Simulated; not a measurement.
**Si3AsF: from a guess to a relaxed structure**

The task: take a trial cell of Si3AsF to zero force and stress.

Program: an electronic-structure code. Level of theory: DFT PBE, scalar-relativistic, plane waves, PAW. These are calculated values, not measurements.

## 1. The starting structure

It takes space group Pm-3m (No. 221, cubic). The conventional cell has a = 4.110 Å, b = 4.110 Å, c = 4.110 Å, α = 90.00°, β = 90.00°, γ = 90.00°. Si (site symmetry 4/mmm) has 2 As at 2.05 Å as nearest neighbours. Around As (site symmetry m-3m) lie 6 Si at 2.05 Å. Around F (site symmetry m-3m) lie 12 Si at 2.91 Å.

Structure file:

```xyz
5
Lattice="4.1099 0.0000 0.0000 0.0000 4.1099 0.0000 0.0000 0.0000 4.1099" Properties=species:S:1:pos:R:3 pbc="T T T"
Si    0.0000    2.0549    2.0549
Si    2.0549    0.0000    2.0549
Si    2.0549    2.0549    0.0000
As    2.0549    2.0549    2.0549
F     0.0000    0.0000    0.0000
```

A structure generator made this guess: species swapped into a database cell of LaTiO3 (Pm-3m, No. 221), with F on the La sites, As on the Ti sites and Si on the O sites. The dimensions are guesses.

## 2. Probe: one point on a coarse mesh

The input, input.yaml:

```yaml
crystal:
  lattice:
    - [4.10989662, 0.0, 0.0]
    - [0.0, 4.10989662, 0.0]
    - [0.0, 0.0, 4.10989662]
  atoms:
    - { symbol: Si, position: [0.0, 0.5, 0.5] }
    - { symbol: Si, position: [0.5, 0.0, 0.5] }
    - { symbol: Si, position: [0.5, 0.5, 0.0] }
    - { symbol: As, position: [0.5, 0.5, 0.5] }
    - { symbol: F, position: [0.0, 0.0, 0.0] }
basis:
  ecutwfc: 420
kpoints:
  mp_grid: { grid: [4, 4, 4] }
hamiltonian:
  xc: pbe
scf:
  occupations: { method: gaussian, width: 0.1 }
  lower_state_search: "off"
output:
  forces: true
  stress: true
  eigenvalues: true
```

On the command line:

```bash
> dft run input.yaml --threads 1 --pin off --max-ram 2560MiB --backend cpu --events-out ev --progress --plain --runs-dir out
```

The log of the run, shortened:

```text
Warning: RAYON_NUM_THREADS=1 ignored (pool sized by the plan → 1); use --threads N
[...]
Pseudopotentials: kind: paw
Pseudopotential: Si, paw, valence charge 4, recommended cutoff 420 eV (normal), Si.paw
Pseudopotential: As, paw, valence charge 15, recommended cutoff 420 eV (normal), As.paw
Pseudopotential: F, paw, valence charge 7, recommended cutoff 420 eV (normal), F.paw
Functional definition: PBE
[...]
Crystal: 5 atoms, lattice volume = 69.421 Å³
Basis set: ecut = 420 eV, 1357 PW (Γ), exchange–correlation on 60×60×60 points (8 copies of the dense FFT grid, shifted against one another)
Bands: 22, of which v1, the nominal top of the filled ones, is band 17 counted from 1 (16 counted from 0)
Symmetry: 48 space group operations
Space group: Pm-3m (ITA 221), of the structure as read, at distance tolerance 4.1e-5 Å
k-points: 10 of 64
[...]
SCF iter   1: F=—  HF=-7559.325777 eV  |F-HF|=—  |Δ(HF+E_count)|=         —  Δρ=8.28e-3  dr2=6.58e-2  ethr=1.77e-3  ⟨swp⟩=6.1  Hψ=1139  notcnv=0
[...]
SCF iter   8: F=-7559.303383 eV  HF=-7559.303383 eV  |F-HF|=7.89e-10  |Δ(HF+E_count)|=   9.43e-8  Δρ=3.79e-6  dr2=8.58e-9  ethr=2.94e-10  ⟨swp⟩=7.9  Hψ=1069  notcnv=0
[...]
SCF converged after 8 iterations
Free energy (F): -7559.303383 eV
[...]
E sigma→0 (E₀):  -7559.296728 eV
Entropy (-TS):   -0.013311 eV (-2.662 meV/atom)
Fermi energy:    10.274745 eV
[...]
--- Forces (eV/Å), atoms counted from 1 ---
  atom   1  Si     0.00000000     0.00000000     0.00000000
  atom   2  Si    -0.00000000     0.00000000    -0.00000000
  atom   3  Si    -0.00000000    -0.00000000     0.00000000
  atom   4  As     0.00000000     0.00000000     0.00000000
  atom   5  F     -0.00000000     0.00000000     0.00000000
[...]
--- Stress (GPa, compression-positive) ---
       65.218691       0.000000       0.000000
        0.000000      65.218691       0.000000
        0.000000      -0.000000      65.218691
  P = ⅓ Tr σ = 65.2187 GPa (652.187 kbar)
--- Band table (eV; the first three rows and the last of 10) ---
  k-point 0: bands = ["-26.7101", "-26.7101", "-26.5990", "-26.5990", "-26.5990", "-11.7365", "-6.9841", "2.0452", "2.0452", "2.0452", "5.0900", "5.0900", "6.7172", "6.7172", "6.7172", "6.7776", "12.9297", "12.9297", "12.9297", "13.8203", "13.8203", "13.8203"]
[...]
```

Wall time 1.4 s (1 thread of Intel Xeon at 2.70GHz, shared host); peak memory 0.34 GiB.

Read-out: pressure 65.2 GPa, largest force 0.00 eV/Å, gap on this mesh none (metal). A guess like this is first relaxed loosely on the coarse mesh.

## 3. Coarse relaxation

input.yaml, as its differences from that of step 2:

```diff
@@ -24 +24,6 @@
   eigenvalues: true
+relax:
+  adjacent_minimum: "off"
+  f_tol: 0.04
+  max_steps: 70
+  cell: { stress_tol: 0.4 }
```

On the command line:

```bash
> dft run input.yaml --threads 1 --pin off --max-ram 2560MiB --backend cpu --events-out ev --progress --plain --runs-dir out
```

The log of the run:

```text
Warning: RAYON_NUM_THREADS=1 ignored (pool sized by the plan → 1); use --threads N
Engine: dft, x86_64-unknown-linux-gnu
Pseudopotentials: kind: paw
Pseudopotential: Si, paw, valence charge 4, recommended cutoff 420 eV (normal), Si.paw
Pseudopotential: As, paw, valence charge 15, recommended cutoff 420 eV (normal), As.paw
Pseudopotential: F, paw, valence charge 7, recommended cutoff 420 eV (normal), F.paw
Functional definition: PBE
  parameter kappa = 0.804
  parameter beta = 0.06672455060314922
  exchange = pbe_x(kappa = kappa, mu = beta*pi^2/3)
  correlation = pbe_c(beta = beta)
Crystal: 5 atoms, lattice volume = 69.421 Å³
Basis set: ecut = 420 eV, 1357 PW (Γ), exchange–correlation on 60×60×60 points (8 copies of the dense FFT grid, shifted against one another)
Bands: 22, of which v1, the nominal top of the filled ones, is band 17 counted from 1 (16 counted from 0)
Symmetry: 48 space group operations
Space group: Pm-3m (ITA 221), of the structure as read, at distance tolerance 4.1e-5 Å
k-points: 10 of 64
Non-local potential: Si, projectors of the file, l = 0: 2, l = 1: 2, l = 2: 2
Non-local potential: As, projectors of the file, l = 0: 2, l = 1: 2, l = 2: 3, l = 3: 1
Non-local potential: F, projectors of the file, l = 0: 2, l = 1: 2, l = 2: 1
PAW form: soft (Blöchl's): semilocal exchange-correlation on the pseudo side does not see the compensation charge
PAW one-centre angular grid: Si, 110 points (default); XC on 64 Gauss nodes
PAW one-centre angular grid: As, 590 points (default); XC on 64 Gauss nodes
PAW one-centre angular grid: F, 110 points (default); XC on 64 Gauss nodes
Initial density: superposition of atomic densities (neutral atoms: chi_scale 0, normalization atom), corrected by the library's trained network
Initial wavefunctions: pseudopotential atomic-orbital guess
Functional: x = pbe(κ = 0.804, μ = 0.2195149727645171), c = pbe(β = 0.06672455060314922)
SCF iter   1: F=—  HF=-7559.325777 eV  |F-HF|=—  |Δ(HF+E_count)|=         —  Δρ=8.28e-3  dr2=6.58e-2  ethr=1.77e-3  ⟨swp⟩=6.1  Hψ=1139  notcnv=0
preconditioner: auto → Kerker (q_TF=auto, 2.422 Å⁻¹)  [metal: Δε(μ)=0.076 eV  Ē_g=8.630 eV  σ=0.100 eV  W_gap=0.39  n_scr=18 (ndim 8)  ℏωp=20.9 eV  f_vac=0.000  D(μ)=2.67/eV (n_scr^D=18)]
SCF iter   2: F=—  HF=-7559.314981 eV  |F-HF|=—  |Δ(HF+E_count)|=   1.08e-2  Δρ=5.24e-3  dr2=3.29e-2  ethr=1.93e-4  ⟨swp⟩=1.0  Hψ=300  notcnv=0  defer=2
SCF iter   3: F=—  HF=-7559.303915 eV  |F-HF|=—  |Δ(HF+E_count)|=   1.11e-2  Δρ=1.22e-3  dr2=9.74e-4  ethr=9.68e-5  ⟨swp⟩=2.2  Hψ=347  notcnv=0  defer=4
SCF iter   4: F=—  HF=-7559.303477 eV  |F-HF|=—  |Δ(HF+E_count)|=   4.38e-4  Δρ=6.93e-4  dr2=3.62e-4  ethr=2.86e-6  ⟨swp⟩=2.1  Hψ=371  notcnv=0  defer=4
SCF iter   5: F=—  HF=-7559.303482 eV  |F-HF|=—  |Δ(HF+E_count)|=   5.23e-6  Δρ=3.02e-4  dr2=1.32e-4  ethr=1.06e-6  ⟨swp⟩=2.7  Hψ=388  notcnv=0  defer=4
SCF iter   6: F=—  HF=-7559.303462 eV  |F-HF|=—  |Δ(HF+E_count)|=   2.00e-5  Δρ=7.83e-5  dr2=1.02e-5  ethr=3.90e-7  ⟨swp⟩=2.2  Hψ=265  notcnv=0  defer=4
SCF iter   7: F=—  HF=-7559.303383 eV  |F-HF|=—  |Δ(HF+E_count)|=   7.90e-5  Δρ=2.75e-5  dr2=6.64e-7  ethr=3.00e-8  ⟨swp⟩=2.0  Hψ=380  notcnv=0  defer=4
SCF iter   8: F=-7559.303383 eV  HF=-7559.303383 eV  |F-HF|=7.89e-10  |Δ(HF+E_count)|=   9.43e-8  Δρ=3.79e-6  dr2=8.58e-9  ethr=2.94e-10  ⟨swp⟩=7.9  Hψ=1069  notcnv=0
SCF 1 converged in 8 iterations: F = -7559.303383 eV  dr2 = 8.58e-9
relax step   1: F+E_penalty+E_count = -7559.30338337 eV  Δ(F+E_penalty+E_count) = +0.000e0 eV  max|allowed force component| = 5.456e-30 eV/Å  Δτ_max = 0.0000 Å  P = +65.219 GPa  Ω = 69.421 Å³  (8 SCF iters, dr2 threshold 1.00e-7 eV, accepted)
Crystal: 5 atoms, lattice volume = 80.077 Å³
Basis set: ecut = 420 eV, 1551 PW (Γ), exchange–correlation on 60×60×60 points (8 copies of the dense FFT grid, shifted against one another)
Initial density: handed on by an earlier stage of this run
Initial wavefunctions: those handed on with the density
SCF iter   1: F=—  HF=-7562.876645 eV  |F-HF|=—  |Δ(HF+E_count)|=         —  Δρ=3.01e-2  dr2=1.33e0  ethr=3.10e-3  ⟨swp⟩=7.2  Hψ=1136  notcnv=0
preconditioner: auto → Kerker (q_TF=auto, 2.365 Å⁻¹)  [metal: Δε(μ)=0.168 eV  Ē_g=8.028 eV  σ=0.100 eV  W_gap=0.50  n_scr=18 (ndim 8)  ℏωp=19.5 eV  f_vac=0.000  D(μ)=2.42/eV (n_scr^D=18)]
SCF iter   2: F=—  HF=-7562.609071 eV  |F-HF|=—  |Δ(HF+E_count)|=   2.68e-1  Δρ=1.58e-2  dr2=2.70e-1  ethr=3.10e-3  ⟨swp⟩=2.1  Hψ=396  notcnv=0  defer=9
SCF iter   3: F=—  HF=-7562.542488 eV  |F-HF|=—  |Δ(HF+E_count)|=   6.66e-2  Δρ=7.53e-3  dr2=1.34e-1  ethr=7.94e-4  ⟨swp⟩=2.2  Hψ=407  notcnv=0  defer=9
SCF iter   4: F=—  HF=-7562.494954 eV  |F-HF|=—  |Δ(HF+E_count)|=   4.75e-2  Δρ=2.84e-3  dr2=5.76e-3  ethr=3.93e-4  ⟨swp⟩=2.0  Hψ=350  notcnv=0  defer=9
SCF iter   5: F=—  HF=-7562.492735 eV  |F-HF|=—  |Δ(HF+E_count)|=   2.22e-3  Δρ=1.39e-3  dr2=1.38e-3  ethr=1.69e-5  ⟨swp⟩=2.5  Hψ=449  notcnv=0  defer=9
SCF iter   6: F=—  HF=-7562.493106 eV  |F-HF|=—  |Δ(HF+E_count)|=   3.71e-4  Δρ=5.88e-4  dr2=3.09e-4  ethr=4.06e-6  ⟨swp⟩=2.0  Hψ=328  notcnv=0  defer=9
SCF iter   7: F=—  HF=-7562.493213 eV  |F-HF|=—  |Δ(HF+E_count)|=   1.06e-4  Δρ=1.64e-4  dr2=2.26e-5  ethr=9.09e-7  ⟨swp⟩=2.0  Hψ=263  notcnv=0  defer=9
SCF iter   8: F=-7562.493209 eV  HF=-7562.493209 eV  |F-HF|=7.90e-8  |Δ(HF+E_count)|=   3.47e-6  Δρ=1.63e-5  dr2=2.23e-7  ethr=1.47e-9  ⟨swp⟩=7.7  Hψ=1269  notcnv=0
SCF 2 converged in 8 iterations: F = -7562.493209 eV  dr2 = 2.23e-7
relax step   2: F+E_penalty+E_count = -7562.49320929 eV  Δ(F+E_penalty+E_count) = -3.190e0 eV  max|allowed force component| = 1.019e-30 eV/Å  Δτ_max = 0.0000 Å  P = +34.433 GPa  Ω = 80.077 Å³  energy of the carried Pulay correction = -1.371e-2 eV  (8 SCF iters, dr2 threshold 5.00e-7 eV, accepted)
Crystal: 5 atoms, lattice volume = 91.495 Å³
Basis set: ecut = 420 eV, 1791 PW (Γ), exchange–correlation on 60×60×60 points (8 copies of the dense FFT grid, shifted against one another)
iter 1 solved again at ethr=2.95e-3 eV; its pass at ethr=3.10e-3 eV (dr2=1.00e0 eV) is discarded
SCF iter   1: F=—  HF=-7564.483316 eV  |F-HF|=—  |Δ(HF+E_count)|=         —  Δρ=2.45e-2  dr2=1.00e0  ethr=2.95e-3  ⟨swp⟩=1.0  Hψ=1406  notcnv=0
preconditioner: auto → Resta (q_TF=auto, 2.313 Å⁻¹)  ε∞=7.2  [insulator: Δε(μ)=0.135 eV  Ē_g=7.313 eV  σ=0.100 eV  W_gap=0.53  n_scr=18 (ndim 8)  ℏωp=18.2 eV  f_vac=0.000  D(μ)=1.53/eV (n_scr^D=6)  ε∞_Penn≈7.2]
SCF iter   2: F=—  HF=-7564.277507 eV  |F-HF|=—  |Δ(HF+E_count)|=   2.06e-1  Δρ=1.79e-2  dr2=1.95e-1  ethr=2.95e-3  ⟨swp⟩=2.0  Hψ=378  notcnv=0
SCF iter   3: F=—  HF=-7564.233643 eV  |F-HF|=—  |Δ(HF+E_count)|=   4.39e-2  Δρ=5.48e-3  dr2=7.56e-2  ethr=5.75e-4  ⟨swp⟩=2.1  Hψ=398  notcnv=0  defer=6
SCF iter   4: F=—  HF=-7564.210379 eV  |F-HF|=—  |Δ(HF+E_count)|=   2.33e-2  Δρ=2.82e-3  dr2=7.88e-3  ethr=2.22e-4  ⟨swp⟩=2.0  Hψ=393  notcnv=0  defer=6
SCF iter   5: F=—  HF=-7564.204705 eV  |F-HF|=—  |Δ(HF+E_count)|=   5.67e-3  Δρ=1.89e-3  dr2=3.10e-3  ethr=2.32e-5  ⟨swp⟩=2.4  Hψ=446  notcnv=0  defer=9
SCF iter   6: F=—  HF=-7564.203955 eV  |F-HF|=—  |Δ(HF+E_count)|=   7.50e-4  Δρ=7.58e-4  dr2=6.70e-4  ethr=9.11e-6  ⟨swp⟩=2.0  Hψ=375  notcnv=0  defer=9
SCF iter   7: F=—  HF=-7564.203901 eV  |F-HF|=—  |Δ(HF+E_count)|=   5.38e-5  Δρ=2.97e-4  dr2=1.00e-4  ethr=1.97e-6  ⟨swp⟩=1.6  Hψ=231  notcnv=0  defer=9
SCF iter   8: F=—  HF=-7564.204428 eV  |F-HF|=—  |Δ(HF+E_count)|=   5.27e-4  Δρ=9.61e-5  dr2=1.01e-5  ethr=2.94e-7  ⟨swp⟩=2.1  Hψ=355  notcnv=0  defer=9
SCF iter   9: F=-7564.204426 eV  HF=-7564.204426 eV  |F-HF|=1.61e-7  |Δ(HF+E_count)|=   2.30e-6  Δρ=1.17e-5  dr2=1.62e-7  ethr=1.47e-9  ⟨swp⟩=7.9  Hψ=1308  notcnv=0
SCF 3 converged in 9 iterations: F = -7564.204426 eV  dr2 = 1.62e-7
relax step   3: F+E_penalty+E_count = -7564.20442570 eV  Δ(F+E_penalty+E_count) = -1.711e0 eV  max|allowed force component| = 5.456e-31 eV/Å  Δτ_max = 0.0000 Å  P = +14.867 GPa  Ω = 91.495 Å³  energy of the carried Pulay correction = -2.640e-2 eV  (9 SCF iters, dr2 threshold 5.00e-7 eV, accepted)
[... 14 lines left out ...]
relax step   4: F+E_penalty+E_count = -7564.74164961 eV  Δ(F+E_penalty+E_count) = -5.372e-1 eV  max|allowed force component| = 7.691e-31 eV/Å  Δτ_max = 0.0000 Å  P = +1.869 GPa  Ω = 102.572 Å³  energy of the carried Pulay correction = -3.714e-2 eV  (8 SCF iters, dr2 threshold 5.00e-7 eV, accepted)
[... 10 lines left out ...]
relax step   5: F+E_penalty+E_count = -7564.75153265 eV  Δ(F+E_penalty+E_count) = -9.883e-3 eV  max|allowed force component| = 5.686e-31 eV/Å  Δτ_max = 0.0000 Å  P = +0.179 GPa  Ω = 104.388 Å³  energy of the carried Pulay correction = -3.877e-2 eV  (6 SCF iters, dr2 threshold 5.00e-7 eV, accepted)
[... 12 lines left out ...]
relax step   6: F+E_penalty+E_count = -7565.14236625 eV  Δ(F+E_penalty+E_count) = -3.908e-1 eV  max|allowed force component| = 6.508e-31 eV/Å  Δτ_max = 0.0000 Å  P = +4.446 GPa  Ω = 104.388 Å³  stress off target by 4.45e0 GPa  SCF on the basis re-selected at this cell (its energy is not comparable with the rows above)  (7 SCF iters)
[... 13 lines left out ...]
relax step   7: F+E_penalty+E_count = -7565.22796565 eV  Δ(F+E_penalty+E_count) = -8.560e-2 eV  max|allowed force component| = 7.954e-31 eV/Å  Δτ_max = 0.0000 Å  P = +1.242 GPa  Ω = 109.619 Å³  energy of the carried Pulay correction = -5.072e-3 eV  (7 SCF iters, dr2 threshold 5.00e-7 eV, accepted)
[... 11 lines left out ...]
relax step   8: F+E_penalty+E_count = -7565.23415810 eV  Δ(F+E_penalty+E_count) = -6.192e-3 eV  max|allowed force component| = 1.124e-30 eV/Å  Δτ_max = 0.0000 Å  P = +0.051 GPa  Ω = 111.952 Å³  energy of the carried Pulay correction = -8.137e-3 eV  (6 SCF iters, dr2 threshold 5.00e-7 eV, accepted)
Basis set: ecut = 420 eV, 2109 PW (Γ), exchange–correlation on 72×72×72 points (8 copies of the dense FFT grid, shifted against one another)
iter 1 solved again at ethr=4.55e-7 eV; its pass at ethr=3.10e-3 eV (dr2=1.55e-4 eV) is discarded
SCF iter   1: F=—  HF=-7565.242613 eV  |F-HF|=—  |Δ(HF+E_count)|=         —  Δρ=4.00e-4  dr2=3.07e-5  ethr=4.55e-7  ⟨swp⟩=3.0  Hψ=1701  notcnv=0
preconditioner: auto → Resta (q_TF=auto, 2.237 Å⁻¹)  ε∞=8.0  [insulator: Δε(μ)=0.159 eV  Ē_g=6.209 eV  σ=0.100 eV  W_gap=0.60  n_scr=18 (ndim 8)  ℏωp=16.5 eV  f_vac=0.000  D(μ)=1.47/eV (n_scr^D=6)  ε∞_Penn≈8.0]
SCF iter   2: F=—  HF=-7565.242630 eV  |F-HF|=—  |Δ(HF+E_count)|=   1.63e-5  Δρ=1.68e-4  dr2=4.00e-6  ethr=9.02e-8  ⟨swp⟩=2.0  Hψ=335  notcnv=0
SCF iter   3: F=—  HF=-7565.242653 eV  |F-HF|=—  |Δ(HF+E_count)|=   2.33e-5  Δρ=3.66e-5  dr2=3.69e-7  ethr=1.18e-8  ⟨swp⟩=2.0  Hψ=335  notcnv=0
SCF iter   4: F=—  HF=-7565.242655 eV  |F-HF|=—  |Δ(HF+E_count)|=   2.15e-6  Δρ=2.69e-6  dr2=7.71e-9  ethr=1.09e-9  ⟨swp⟩=2.0  Hψ=385  notcnv=0
iter 5 did not close the SCF: its close was put off for the readings that it lacked (scf_convergence_deferred on its scf_iter line)
SCF iter   5: F=-7565.242655 eV  HF=-7565.242655 eV  |F-HF|=1.31e-9  |Δ(HF+E_count)|=   1.10e-8  Δρ=1.12e-6  dr2=2.81e-9  ethr=2.27e-11  ⟨swp⟩=2.0  Hψ=356  notcnv=0
SCF iter   6: F=-7565.242655 eV  HF=-7565.242655 eV  |F-HF|=2.82e-11  |Δ(HF+E_count)|=   2.18e-9  Δρ=1.93e-7  dr2=7.61e-11  ethr=8.27e-12  ⟨swp⟩=2.5  Hψ=753  notcnv=0
SCF 9 converged in 6 iterations: F = -7565.242655 eV  dr2 = 7.61e-11
relax step   9: F+E_penalty+E_count = -7565.24265509 eV  Δ(F+E_penalty+E_count) = -8.497e-3 eV  max|allowed force component| = 6.031e-31 eV/Å  Δτ_max = 0.0000 Å  P = +0.080 GPa  Ω = 111.952 Å³  stress off target by 8.00e-2 GPa  SCF on the basis re-selected at this cell (its energy is not comparable with the rows above)  (6 SCF iters)
basis re-selected at this cell: Δ(F+E_penalty+E_count) = -8.497e-3 eV, ΔP = +0.029 GPa vs the last step (what re-selecting the basis moved, of the pressure what is left beyond the Pulay correction that the steps carried, after the strain that the cell walked since its last selection, with what the two solves' SCF thresholds leave and, on support functions, any second-order correction that the steps lacked; it is no measure of the basis error at this ecutwfc). The dense FFT grid was sized anew with the basis: this SCF ran on 36×36×36 points, the steps before it on 32×32×32, so part of this shift can come from that change (see relax.cell in the input reference). This SCF's stress stands 8.00e-2 GPa from its target on what of the cell is left free (relax.cell.stress_tol is 4.00e-1 GPa) and its largest allowed force component is 6.03e-31 eV/Å (relax.f_tol is 4.00e-2 eV/Å): within both
SCF converged after 6 iterations
Free energy (F): -7565.242655 eV
Harris-Foulkes:  -7565.242655 eV  (|F-HF|=2.82e-11)
Internal energy: -7565.235286 eV  (E = F + TS)
E sigma→0 (E₀):  -7565.238970 eV
Entropy (-TS):   -0.007369 eV (-1.474 meV/atom)
Fermi energy:    4.652687 eV
--- Per-component energies (eV) ---
  E_band       = -347.954981
  E_kinetic    = 415.920155
  E_local      = -3257.516650  (includes V_loc(G=0)·N_el)
  E_nonlocal   = -518.041173
  E_hartree    = 1581.905103
  E_xc         = -319.450179
  E_vxc        = -314.370009  (∫ρ·V_xc dr)
  E_paw        = -3570.343932  (= ΣΔE_a)
  E_vpaw       = 162.240164  (= ΣTr[D̂ρ^β])
  E_aug_tail   = 0.002049  (compensation charges beyond the density's cutoff)
  E_ewald      = -1897.710659
  E_smearing   = -0.007369  (= −TS)
  E_closure    = 0.000000  (closes the sum)
  Σ components = -7565.242655   (vs F -7565.242655, Δ=0.00e0)
--- Forces (eV/Å), atoms counted from 1 ---
  atom   1  Si     0.00000000    -0.00000000     0.00000000
  atom   2  Si     0.00000000     0.00000000    -0.00000000
  atom   3  Si    -0.00000000    -0.00000000     0.00000000
  atom   4  As    -0.00000000    -0.00000000    -0.00000000
  atom   5  F     -0.00000000    -0.00000000    -0.00000000
  max |Σ_I F_I| component: 3.33e-31 eV/Å
--- Stress (GPa, compression-positive) ---
        0.079960      -0.000000       0.000000
       -0.000000       0.079960      -0.000000
        0.000000      -0.000000       0.079960
  P = ⅓ Tr σ = 0.0800 GPa (0.800 kbar)
--- Band table (eV; the first three rows and the last of 10) ---
  k-point 0: bands = ["-31.8400", "-31.8400", "-31.8123", "-31.8123", "-31.8123", "-15.4329", "-9.3362", "-1.2404", "-1.2404", "-1.2404", "-1.1766", "-1.1766", "0.2429", "2.8782", "2.8782", "2.8782", "6.3318", "6.3318", "6.3318", "6.7890", "6.7890", "6.7890"]
  k-point 1: bands = ["-31.8400", "-31.8398", "-31.8123", "-31.8123", "-31.8123", "-15.4312", "-9.2014", "-3.3120", "-1.1300", "-1.1300", "-1.1133", "-0.2972", "2.2101", "2.8008", "2.8008", "3.2121", "5.4630", "5.4630", "5.7159", "6.0957", "6.5359", "6.5359"]
  k-point 2: bands = ["-31.8400", "-31.8395", "-31.8123", "-31.8123", "-31.8123", "-15.4296", "-9.0474", "-4.1760", "-1.0466", "-1.0070", "-1.0070", "-0.2880", "2.6778", "2.6778", "3.1704", "4.9312", "4.9312", "5.2255", "5.2376", "6.3002", "6.4402", "6.4402"]
  k-point 9: bands = ["-31.8392", "-31.8392", "-31.8123", "-31.8123", "-31.8123", "-15.4250", "-8.3876", "-3.8700", "-3.8700", "-3.8700", "1.5880", "1.5880", "1.5880", "4.0217", "4.0217", "4.0217", "6.0659", "6.0659", "6.4296", "6.4296", "6.4296", "8.7292"]
--- Relaxed structure (7 steps of the walk, 7 accepted, 2 SCFs on fresh bases) ---
  F+E_penalty+E_count = -7565.24265509 eV   max|allowed force component| = 6.031e-31 eV/Å   (the final SCF, on the basis selected at the relaxed cell)
  cell:  # Å, volume = 111.9523 Å³
    - [4.819599816183196, -2.5719189465671214e-33, -1.0271626370065259e-33]
    - [-2.5719189465671214e-33, 4.819599816183196, 1.0271626370065257e-33]
    - [-2.054325274013051e-33, 1.0271626370065257e-33, 4.819599816183196]
  atoms:
    - { symbol: Si, position: [-3.7830323690409736e-36, 0.5, 0.5] }
    - { symbol: Si, position: [0.5, 9.884697480392986e-37, 0.5] }
    - { symbol: Si, position: [0.5, 0.5, 2.9287992534498744e-37] }
    - { symbol: As, position: [0.5, 0.5, 0.5] }
    - { symbol: F, position: [7.199964831386749e-36, 5.003365391358837e-37, 1.7084662311704705e-37] }
```

Wall time 15 s (1 thread of Intel Xeon at 2.70GHz, shared host); peak memory 0.4 GiB.

Relaxation path:

| step | E - E(step 1) (eV/cell) | largest force component (eV/Å) | pressure (GPa) | volume (Å³) |
| --- | --- | --- | --- | --- |
| 1 | 0.0000 | 0.0000 | 65.22 | 69.42 |
| 2 | -3.1898 | 0.0000 | 34.43 | 80.08 |
| 3 | -4.9010 | 0.0000 | 14.87 | 91.49 |
| 4 | -5.4383 | 0.0000 | 1.87 | 102.57 |
| 5 | -5.4481 | 0.0000 | 0.18 | 104.39 |
| 6 | -5.8390 | 0.0000 | 4.45 | 104.39 |
| 7 | -5.9246 | 0.0000 | 1.24 | 109.62 |
| 8 | -5.9308 | 0.0000 | 0.05 | 111.95 |
| 9 | -5.9393 | 0.0000 | 0.08 | 111.95 |

Step 1 is the start. Steps 6, 9 each repeat the geometry before them on a plane-wave basis chosen anew, so the energy can jump there without any move.

|  | before | after | change |
| --- | --- | --- | --- |
| a (Å) | 4.110 | 4.820 | +17.3 % |
| b (Å) | 4.110 | 4.820 | +17.3 % |
| c (Å) | 4.110 | 4.820 | +17.3 % |
| volume (Å³/atom) | 13.88 | 22.39 | +61.3 % |
| shortest distance (Å) | 2.055 | 2.410 | +17.3 % |
| space group (0.01 Å) | Pm-3m | Pm-3m | same |

The run keeps the 48 symmetry operations of the start, so it could not have lowered the symmetry.

[end of part 1 of 2]
